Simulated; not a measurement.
# BaC4: what a guessed cell relaxes into, part 3 of 3

The task: take a trial cell of BaC4 to zero force and stress.

DFT PBE, scalar-relativistic, plane waves, PAW. The steps go on from the part before.

### Step 6. Changed: xc revpbe, mixing.algorithm anderson, mixing.beta 0.1, ecutwfc left out

Contents of input.yaml:

```yaml
crystal:
  lattice:
    - [3.3365652207, 0.0, 0.0]
    - [-1.6682826104, 2.8895502425, 0.0]
    - [0.0, 0.0, 7.8690023794]
  atoms:
    - { symbol: Ba, position: [0.0, 0.0, 0.7150288987] }
    - { symbol: C, position: [0.5, 0.0, 0.0012243302] }
    - { symbol: C, position: [0.0, 0.5, 0.0012243302] }
    - { symbol: C, position: [0.5, 0.5, 0.0012243302] }
    - { symbol: C, position: [0.0, 0.0, 0.3850119707], spin: 0.88 }
kpoints:
  mp_grid: { grid: [12, 12, 6] }
hamiltonian:
  xc: revpbe
scf:
  occupations: { method: gaussian, width: 0.1 }
  mixing: { algorithm: anderson, beta: 0.1 }
output:
  forces: true
  eigenvalues: true
  stress: true
magnetization:
  spin_polarized: true
```

Started as:

```
> dft run input.yaml --threads 1 --pin off --max-ram 2048MiB --backend cpu --events-out ev --progress --plain --runs-dir out
```

Standard output:

```text
Warning: RAYON_NUM_THREADS=1 ignored (pool sized by the plan → 1); use --threads N
Engine: dft, x86_64-unknown-linux-gnu
Pseudopotentials: kind: paw
Pseudopotential: Ba, paw, valence charge 10, recommended cutoff 420 eV (normal), Ba.paw
Pseudopotential: C, paw, valence charge 4, recommended cutoff 420 eV (normal), C.paw
Functional definition: revPBE
  parameter kappa = 1.245
  parameter beta = 0.06672455060314922
  exchange = pbe_x(kappa = kappa, mu = beta*pi^2/3)
  correlation = pbe_c(beta = beta)
Crystal: 5 atoms, lattice volume = 75.866 Å³
Basis set: ecut = 420 eV, 1491 PW (Γ), exchange–correlation on 48×48×108 points (8 copies of the dense FFT grid, shifted against one another)
Bands: 19, of which v1, the nominal top of the filled ones, is band 13 counted from 1 (12 counted from 0)
Symmetry: 12 space group operations
Space group: P6mm (ITA 183), of the structure as read, at distance tolerance 4.2e-5 Å
Magnetic group: BNS 183.185 (UNI 1415), of the structure as read, at distance tolerance 4.2e-5 Å
k-points: 76 of 864 (time reversal used)
Non-local potential: Ba, projectors of the file, l = 0: 3, l = 1: 2, l = 2: 2, l = 3: 2
Non-local potential: C, projectors of the file, l = 0: 2, l = 1: 2, l = 2: 1
PAW form: soft (Blöchl's): semilocal exchange-correlation on the pseudo side does not see the compensation charge
PAW frozen core: Ba, regenerated for the run's functional, and the local potential with it (the file was generated under x = pbe(κ = 0.804, μ = 0.2195149727645171), c = pbe(β = 0.06672455060314922))
PAW frozen core: C, regenerated for the run's functional, and the local potential with it (the file was generated under x = pbe(κ = 0.804, μ = 0.2195149727645171), c = pbe(β = 0.06672455060314922))
PAW one-centre angular grid: Ba, 194 points (default); XC on 64 Gauss nodes
PAW one-centre angular grid: C, 110 points (default); XC on 64 Gauss nodes
Initial density: superposition of atomic densities (chi_scale 0.1, normalization cell, long waves kept (reshape's long-wave potential 0.58 eV rms))
Starting moments: Σ|m| = 0.88 μB on 1 of 5 sites
Initial wavefunctions: pseudopotential atomic-orbital guess
Functional: x = revpbe(κ = 1.245, μ = 0.2195149727645171), c = pbe(β = 0.06672455060314922)
SCF iter   1: F=—  HF=-6958.813636 eV  |F-HF|=—  |Δ(HF+E_count)|=         —  Δρ=7.03e-2 (↑7.03e-2 ↓5.82e-2)  dr2=9.45e1  dr2_m=1.11e-1  M=0.377 μB ∫|m|=0.417 μB  β_m=0.10  ethr=3.10e-3  ⟨swp⟩=14.5  Hψ=27497  notcnv=0
preconditioner: auto → Kerker (q_TF=auto, 2.282 Å⁻¹)  [metal: Δε(μ)=0.018 eV  Ē_g=10.588 eV  σ=0.100 eV  W_gap=0.10  n_scr=10 (ndim 8)  ℏωp=20.9 eV  f_vac=0.000  D(μ)=3.04/eV (n_scr^D=24)]
spin=Collinear: Kerker preconditioning applied to the charge; magnetization (m = ρ↑ − ρ↓) channel mixes plain (no charge-response kernel on spin).
SCF iter   2: F=—  HF=-6956.450134 eV  |F-HF|=—  |Δ(HF+E_count)|=    2.36e0  Δρ=5.70e-2 (↑5.70e-2 ↓5.01e-2)  dr2=7.05e1  dr2_m=5.79e-2  M=0.481 μB ∫|m|=0.535 μB  β_m=0.10  ethr=3.10e-3  ⟨swp⟩=2.9  Hψ=5202  notcnv=0  defer=158  κ⁻¹=1.0e0(r=1)
SCF iter   3: F=—  HF=-6950.689559 eV  |F-HF|=—  |Δ(HF+E_count)|=    5.76e0  Δρ=4.47e-2 (↑4.47e-2 ↓1.83e-2)  dr2=5.51e0  dr2_m=2.32e-1  M=1.333 μB ∫|m|=1.337 μB  β_m=1.00  ethr=3.10e-3  ⟨swp⟩=6.1  Hψ=11997  notcnv=0  defer=156  κ⁻¹=4.2e-5(r=2)
SCF iter   4: F=—  HF=-6950.438506 eV  |F-HF|=—  |Δ(HF+E_count)|=   2.51e-1  Δρ=2.62e-2 (↑2.62e-2 ↓1.50e-2)  dr2=3.03e0  dr2_m=6.85e-2  M=1.394 μB ∫|m|=1.397 μB  β_m=1.00  ethr=3.10e-3  ⟨swp⟩=3.3  Hψ=6100  notcnv=0  defer=124  κ⁻¹=2.9e-5(r=3)
SCF iter   5: F=—  HF=-6950.179356 eV  |F-HF|=—  |Δ(HF+E_count)|=   2.59e-1  Δρ=2.04e-2 (↑2.04e-2 ↓1.37e-2)  dr2=1.78e0  dr2_m=2.35e-2  M=1.444 μB ∫|m|=1.446 μB  β_m=0.40  ethr=3.10e-3  ⟨swp⟩=2.9  Hψ=4619  notcnv=0  defer=130
Mixer restart at iter 5: flushing history
spin-set hold released at iteration 5 (site moments contracting): the magnetisation degrees of freedom join the quasi-Newton model from the next iteration; the mixer history was flushed
SCF iter   6: F=—  HF=-6950.105539 eV  |F-HF|=—  |Δ(HF+E_count)|=   7.38e-2  Δρ=1.73e-2 (↑1.73e-2 ↓1.31e-2)  dr2=1.58e0  dr2_m=9.72e-3  M=1.452 μB ∫|m|=1.454 μB  β_m=0.40  ethr=3.10e-3  ⟨swp⟩=1.6  Hψ=3352  notcnv=0  defer=126  κ⁻¹=1.0e0(r=1)
SCF iter   7: F=—  HF=-6949.698282 eV  |F-HF|=—  |Δ(HF+E_count)|=   4.07e-1  Δρ=1.07e-2 (↑9.51e-3 ↓1.07e-2)  dr2=9.66e-1  dr2_m=4.07e-2  M=1.467 μB ∫|m|=1.478 μB  β_m=0.40  ethr=3.10e-3  ⟨swp⟩=3.3  Hψ=4936  notcnv=0  defer=127  κ⁻¹=1.1e-4(r=2)
SCF iter   8: F=—  HF=-6949.634801 eV  |F-HF|=—  |Δ(HF+E_count)|=   6.35e-2  Δρ=1.28e-2 (↑1.25e-2 ↓1.28e-2)  dr2=1.10e0  dr2_m=7.82e-2  M=1.483 μB ∫|m|=1.492 μB  β_m=0.40  ethr=3.10e-3  ⟨swp⟩=1.5  Hψ=4100  notcnv=0  defer=135  κ⁻¹=9.0e-5(r=3)
SCF iter   9: F=—  HF=-6949.702354 eV  |F-HF|=—  |Δ(HF+E_count)|=   6.76e-2  Δρ=9.03e-3 (↑7.84e-3 ↓9.03e-3)  dr2=6.07e-1  dr2_m=1.69e-3  M=1.324 μB ∫|m|=1.368 μB  β_m=0.40  ethr=3.10e-3  ⟨swp⟩=2.7  Hψ=4796  notcnv=0  defer=136  κ⁻¹=1.9e-5(r=4)
SCF iter  10: F=—  HF=-6949.689407 eV  |F-HF|=—  |Δ(HF+E_count)|=   1.29e-2  Δρ=6.48e-3 (↑5.42e-3 ↓6.48e-3)  dr2=3.08e-1  dr2_m=6.53e-4  M=1.335 μB ∫|m|=1.367 μB  β_m=0.40  ethr=2.34e-3  ⟨swp⟩=1.3  Hψ=4083  notcnv=0  defer=146  κ⁻¹=6.0e-6(r=5)
SCF iter  11: F=—  HF=-6949.685576 eV  |F-HF|=—  |Δ(HF+E_count)|=   3.83e-3  Δρ=3.65e-3 (↑3.65e-3 ↓2.69e-3)  dr2=2.97e-2  dr2_m=1.79e-3  M=1.352 μB ∫|m|=1.361 μB  β_m=0.40  ethr=1.18e-3  ⟨swp⟩=3.0  Hψ=3958  notcnv=0  defer=147  κ⁻¹=2.3e-6(r=6)
SCF iter  12: F=—  HF=-6949.695868 eV  |F-HF|=—  |Δ(HF+E_count)|=   1.03e-2  Δρ=2.23e-3 (↑2.23e-3 ↓1.91e-3)  dr2=2.56e-2  dr2_m=3.08e-4  M=1.383 μB ∫|m|=1.387 μB  β_m=0.40  ethr=1.14e-4  ⟨swp⟩=2.2  Hψ=3958  notcnv=0  defer=149  κ⁻¹=2.0e-6(r=7)
SCF iter  13: F=—  HF=-6949.699090 eV  |F-HF|=—  |Δ(HF+E_count)|=   3.22e-3  Δρ=2.02e-3 (↑1.94e-3 ↓2.02e-3)  dr2=2.41e-2  dr2_m=3.73e-4  M=1.398 μB ∫|m|=1.402 μB  β_m=0.40  ethr=9.86e-5  ⟨swp⟩=1.9  Hψ=3910  notcnv=0  defer=149  κ⁻¹=6.3e-6(r=7)
SCF iter  14: F=—  HF=-6949.700564 eV  |F-HF|=—  |Δ(HF+E_count)|=   1.47e-3  Δρ=1.14e-3 (↑1.14e-3 ↓1.07e-3)  dr2=7.56e-3  dr2_m=1.07e-4  M=1.408 μB ∫|m|=1.414 μB  β_m=0.40  ethr=9.26e-5  ⟨swp⟩=1.8  Hψ=3120  notcnv=0  defer=149  κ⁻¹=2.5e-6(r=7)
SCF iter  15: F=—  HF=-6949.700123 eV  |F-HF|=—  |Δ(HF+E_count)|=   4.41e-4  Δρ=8.33e-4 (↑8.33e-4 ↓7.30e-4)  dr2=2.51e-3  dr2_m=1.44e-4  M=1.405 μB ∫|m|=1.413 μB  β_m=0.40  ethr=2.91e-5  ⟨swp⟩=1.1  Hψ=3050  notcnv=0  defer=148  κ⁻¹=4.5e-6(r=7)
SCF iter  16: F=—  HF=-6949.701103 eV  |F-HF|=—  |Δ(HF+E_count)|=   9.80e-4  Δρ=3.83e-4 (↑3.00e-4 ↓3.83e-4)  dr2=6.50e-4  dr2_m=1.49e-5  M=1.398 μB ∫|m|=1.408 μB  β_m=0.40  ethr=9.67e-6  ⟨swp⟩=2.0  Hψ=3783  notcnv=0  defer=148  κ⁻¹=4.7e-7(r=7)
SCF iter  17: F=—  HF=-6949.701072 eV  |F-HF|=—  |Δ(HF+E_count)|=   3.07e-5  Δρ=3.26e-4 (↑3.16e-4 ↓3.26e-4)  dr2=3.45e-4  dr2_m=8.89e-6  M=1.400 μB ∫|m|=1.408 μB  β_m=0.40  ethr=2.50e-6  ⟨swp⟩=1.0  Hψ=2834  notcnv=0  defer=148  κ⁻¹=1.6e-6(r=7)
SCF iter  18: F=—  HF=-6949.701258 eV  |F-HF|=—  |Δ(HF+E_count)|=   1.85e-4  Δρ=2.05e-4 (↑2.05e-4 ↓1.75e-4)  dr2=2.03e-4  dr2_m=9.75e-6  M=1.393 μB ∫|m|=1.399 μB  β_m=0.40  ethr=1.33e-6  ⟨swp⟩=2.1  Hψ=4364  notcnv=0  defer=148  κ⁻¹=5.3e-6(r=7)
SCF iter  19: F=—  HF=-6949.701303 eV  |F-HF|=—  |Δ(HF+E_count)|=   4.56e-5  Δρ=1.80e-4 (↑1.80e-4 ↓1.21e-4)  dr2=5.77e-5  dr2_m=3.70e-6  M=1.394 μB ∫|m|=1.400 μB  β_m=0.40  ethr=7.81e-7  ⟨swp⟩=2.0  Hψ=3667  notcnv=0  defer=149  κ⁻¹=3.4e-6(r=7)
SCF iter  20: F=—  HF=-6949.701352 eV  |F-HF|=—  |Δ(HF+E_count)|=   4.84e-5  Δρ=1.18e-4 (↑1.09e-4 ↓1.18e-4)  dr2=2.82e-5  dr2_m=2.85e-6  M=1.394 μB ∫|m|=1.400 μB  β_m=0.40  ethr=2.22e-7  ⟨swp⟩=2.0  Hψ=3269  notcnv=0  defer=150  κ⁻¹=2.4e-5(r=7)
SCF iter  21: F=—  HF=-6949.701361 eV  |F-HF|=—  |Δ(HF+E_count)|=   9.89e-6  Δρ=1.11e-4 (↑7.56e-5 ↓1.11e-4)  dr2=1.38e-5  dr2_m=2.37e-6  M=1.396 μB ∫|m|=1.402 μB  β_m=0.40  ethr=1.08e-7  ⟨swp⟩=2.1  Hψ=4168  notcnv=0  defer=150  κ⁻¹=7.6e-5(r=7)
SCF iter  22: F=—  HF=-6949.701362 eV  |F-HF|=—  |Δ(HF+E_count)|=   2.26e-7  Δρ=7.72e-5 (↑6.41e-5 ↓7.72e-5)  dr2=6.99e-6  dr2_m=1.63e-6  M=1.397 μB ∫|m|=1.404 μB  β_m=0.40  ethr=5.32e-8  ⟨swp⟩=2.0  Hψ=4377  notcnv=0  defer=150  κ⁻¹=1.0e-5(r=7)
SCF iter  23: F=—  HF=-6949.701377 eV  |F-HF|=—  |Δ(HF+E_count)|=   1.50e-5  Δρ=3.81e-5 (↑3.81e-5 ↓3.25e-5)  dr2=2.51e-6  dr2_m=2.77e-7  M=1.397 μB ∫|m|=1.404 μB  β_m=0.40  ethr=2.69e-8  ⟨swp⟩=2.2  Hψ=4552  notcnv=0  defer=150  κ⁻¹=6.4e-6(r=7)
SCF iter  24: F=—  HF=-6949.701377 eV  |F-HF|=—  |Δ(HF+E_count)|=   6.97e-7  Δρ=3.03e-5 (↑3.03e-5 ↓2.88e-5)  dr2=1.32e-6  dr2_m=2.35e-7  M=1.397 μB ∫|m|=1.404 μB  β_m=0.40  ethr=9.66e-9  ⟨swp⟩=1.3  Hψ=2796  notcnv=0  defer=150  κ⁻¹=5.1e-5(r=7)
SCF iter  25: F=—  HF=-6949.701380 eV  |F-HF|=—  |Δ(HF+E_count)|=   2.61e-6  Δρ=1.40e-5 (↑1.18e-5 ↓1.40e-5)  dr2=3.60e-7  dr2_m=4.93e-8  M=1.397 μB ∫|m|=1.403 μB  β_m=0.40  ethr=5.08e-9  ⟨swp⟩=2.0  Hψ=4636  notcnv=0  defer=150  κ⁻¹=7.5e-5(r=7)
SCF iter  26: F=—  HF=-6949.701380 eV  |F-HF|=—  |Δ(HF+E_count)|=   6.42e-8  Δρ=1.29e-5 (↑9.84e-6 ↓1.29e-5)  dr2=1.84e-7  dr2_m=2.29e-8  M=1.397 μB ∫|m|=1.403 μB  β_m=0.40  ethr=1.38e-9  ⟨swp⟩=1.2  Hψ=2848  notcnv=0  defer=150  κ⁻¹=2.7e-5(r=7)
iter 27 did not close the SCF: its close was put off for a magnetic moment that had not settled (scf_convergence_deferred on its scf_iter line)
SCF iter  27: F=-6949.701380 eV  HF=-6949.701380 eV  |F-HF|=5.32e-8  |Δ(HF+E_count)|=   2.65e-7  Δρ=6.77e-6 (↑6.17e-6 ↓6.77e-6)  dr2=7.45e-8  dr2_m=8.49e-9  M=1.397 μB ∫|m|=1.403 μB  β_m=0.40  ethr=3.85e-10  ⟨swp⟩=12.8  Hψ=17209  notcnv=0  κ⁻¹=2.5e-5(r=7)
iter 28 did not close the SCF: its close was put off for a magnetic moment that had not settled (scf_convergence_deferred on its scf_iter line)
SCF iter  28: F=-6949.701380 eV  HF=-6949.701380 eV  |F-HF|=4.57e-8  |Δ(HF+E_count)|=   2.06e-8  Δρ=5.72e-6 (↑5.72e-6 ↓5.71e-6)  dr2=5.62e-8  dr2_m=5.35e-9  M=1.397 μB ∫|m|=1.403 μB  β_m=0.40  ethr=2.87e-10  ⟨swp⟩=2.0  Hψ=8250  notcnv=0  κ⁻¹=3.5e-5(r=7)
iter 29 did not close the SCF: its close was put off for a magnetic moment that had not settled (scf_convergence_deferred on its scf_iter line)
SCF iter  29: F=-6949.701380 eV  HF=-6949.701380 eV  |F-HF|=1.61e-8  |Δ(HF+E_count)|=   4.76e-8  Δρ=3.06e-6 (↑3.06e-6 ↓2.07e-6)  dr2=8.91e-9  dr2_m=2.55e-9  M=1.397 μB ∫|m|=1.403 μB  β_m=0.40  ethr=2.16e-10  ⟨swp⟩=2.0  Hψ=9565  notcnv=0  κ⁻¹=4.5e-6(r=7)
SCF iter  30: F=-6949.701380 eV  HF=-6949.701380 eV  |F-HF|=1.19e-8  |Δ(HF+E_count)|=   6.81e-9  Δρ=2.39e-6 (↑2.39e-6 ↓1.73e-6)  dr2=5.95e-9  dr2_m=1.56e-9  M=1.397 μB ∫|m|=1.403 μB  ethr=3.43e-11  ⟨swp⟩=1.8  Hψ=6874  notcnv=0
SCF 1 converged in 30 iterations: F = -6949.701380 eV  dr2 = 5.95e-9
this state was not tested for a lower state beside it, because the mixer in use, unlike msr1, does not test its closes by its own steps (another_mixer; see scf.mixing.algorithm and scf.lower_state_search)
SCF converged after 30 iterations
Magnetization: 1.3967 μB (13.6984 up, 12.3016 down)
Absolute magnetization: 1.4034 μB (∫|ρ↑−ρ↓|, with the PAW one-centre terms)
Spin contamination: 0.0317 ħ² per cell (⟨S²⟩ above its minimum at these occupations)
Per-site moments (μB) at R_I (Å): [(0.06362725825505228, 1.0712228965656398), (0.001498893386711009, 0.6881665767682041), (0.0014988933867109743, 0.6881665767682041), (0.0014988933867109845, 0.6881665767682043), (0.9810095657939486, 1.0712228965656398)]
Free energy (F): -6949.701380 eV
Harris-Foulkes:  -6949.701380 eV  (|F-HF|=1.19e-8)
Internal energy: -6949.692192 eV  (E = F + TS)
E sigma→0 (E₀):  -6949.696786 eV
Entropy (-TS):   -0.009188 eV (-1.838 meV/atom)
Fermi energy:    8.053627 eV
--- Per-component energies (eV) ---
  E_band       = -47.549961
  E_kinetic    = 503.902293
  E_local      = -1118.384225  (includes V_loc(G=0)·N_el)
  E_nonlocal   = 165.880062
  E_hartree    = 411.916983
  E_xc         = -355.925409
  E_vxc        = -367.518414  (∫ρ·V_xc dr)
  E_paw        = -5628.598037  (= ΣΔE_a)
  E_vpaw       = -55.263732  (= ΣTr[D̂ρ^β])
  E_aug_tail   = 0.000014  (compensation charges beyond the density's cutoff)
  E_ewald      = -928.402053
  E_core_change = -0.081821  (= ΣΔE_core)
  E_smearing   = -0.009188  (= −TS)
  E_closure    = -0.000000  (closes the sum)
  Σ components = -6949.701380   (vs F -6949.701380, Δ=0.00e0)
--- Forces (eV/Å), atoms counted from 1 ---
  atom   1  Ba     0.00000000     0.00000000    -0.01427193
  atom   2  C      0.00000000     0.00000000     0.00316929
  atom   3  C      0.00000000     0.00000000     0.00316929
  atom   4  C      0.00000000     0.00000000     0.00316929
  atom   5  C      0.00000000     0.00000000     0.00471769
  max |Σ_I F_I| component: 4.64e-5 eV/Å
--- Stress (GPa, compression-positive) ---
        2.117124       0.000000       0.000000
       -0.000000       2.117124       0.000000
        0.000000       0.000000       1.484567
  P = ⅓ Tr σ = 1.9063 GPa (19.063 kbar)
--- Band table (eV; the first three rows and the last of 152) ---
  k-point 0 ↑: bands = ["-20.5206", "-10.6548", "-5.7215", "-3.8706", "-3.8706", "-2.5676", "-1.2436", "1.6853", "3.0842", "3.0842", "5.1704", "5.1704", "6.7025", "8.1624", "9.2790", "9.2790", "10.2118", "10.2118", "12.5350"]
  k-point 1 ↑: bands = ["-20.5206", "-10.6559", "-5.7080", "-3.8706", "-3.8706", "-2.5677", "-1.3205", "1.8093", "3.0839", "3.0839", "5.1705", "5.1705", "6.6502", "8.0957", "9.2824", "9.2824", "10.2102", "10.2102", "12.5377"]
  k-point 2 ↑: bands = ["-20.5206", "-10.6581", "-5.6805", "-3.8705", "-3.8705", "-2.5676", "-1.4629", "2.0539", "3.0831", "3.0831", "5.1705", "5.1705", "6.5282", "7.9772", "9.2888", "9.2888", "10.2076", "10.2076", "12.5441"]
  k-point 75 ↓: bands = ["-19.6146", "-7.6526", "-7.6526", "-5.9802", "-5.9802", "-5.4159", "-1.5832", "1.3741", "4.6463", "4.6463", "6.3847", "6.3847", "7.7633", "7.7633", "9.9075", "10.1537", "11.6063", "11.6063", "12.7692"]
```

It took 29 s on 1 thread of Intel Xeon 6975P-C (Granite Rapids), shared host; peak memory 0.56 GiB.

```tsv
run	ending	energy change	pressure (GPa)	gap (eV)	abs. moment (μB)	force (eV/Å)	cycles	time
step 5	converged	-	0.0	0.00	1.37	0.00	-	2.4 min
variant	converged	not comparable	1.9	0.00	1.40	0.01	30	29 s
```

A change of functional puts the total energy on another scale; the pressure goes from 0.0 to 1.9 GPa. At this fixed cell a higher pressure means that this functional prefers a larger volume than the reference.

### Step 7. Outcome

The summary covers parts 1 to 3. Changes of volume or cell count from the first structure of part 1.

| quantity | value |
| --- | --- |
| symmetry at the end (tolerance 0.05 Å) | space group P6mm (No. 183) |
| conventional cell | a = 3.337 Å, b = 3.337 Å, c = 7.869 Å, α = 90.00°, β = 90.00°, γ = 120.00° |
| volume | 15.17 Å³/atom |
| energy over the elements | +2.86 eV/atom |
| gap on the mesh | none (metal) |
| total moment | 1.37 μB/cell |

What this shows: The space group P6mm (No. 183) is kept, and the volume per atom shrinks by 11.1 % from the first guess. The formation energy is positive, so the separate elements lie lower. No finished test with a distortion of lower symmetry is shown, so the end may be a saddle point. Other magnetic orders were not searched.
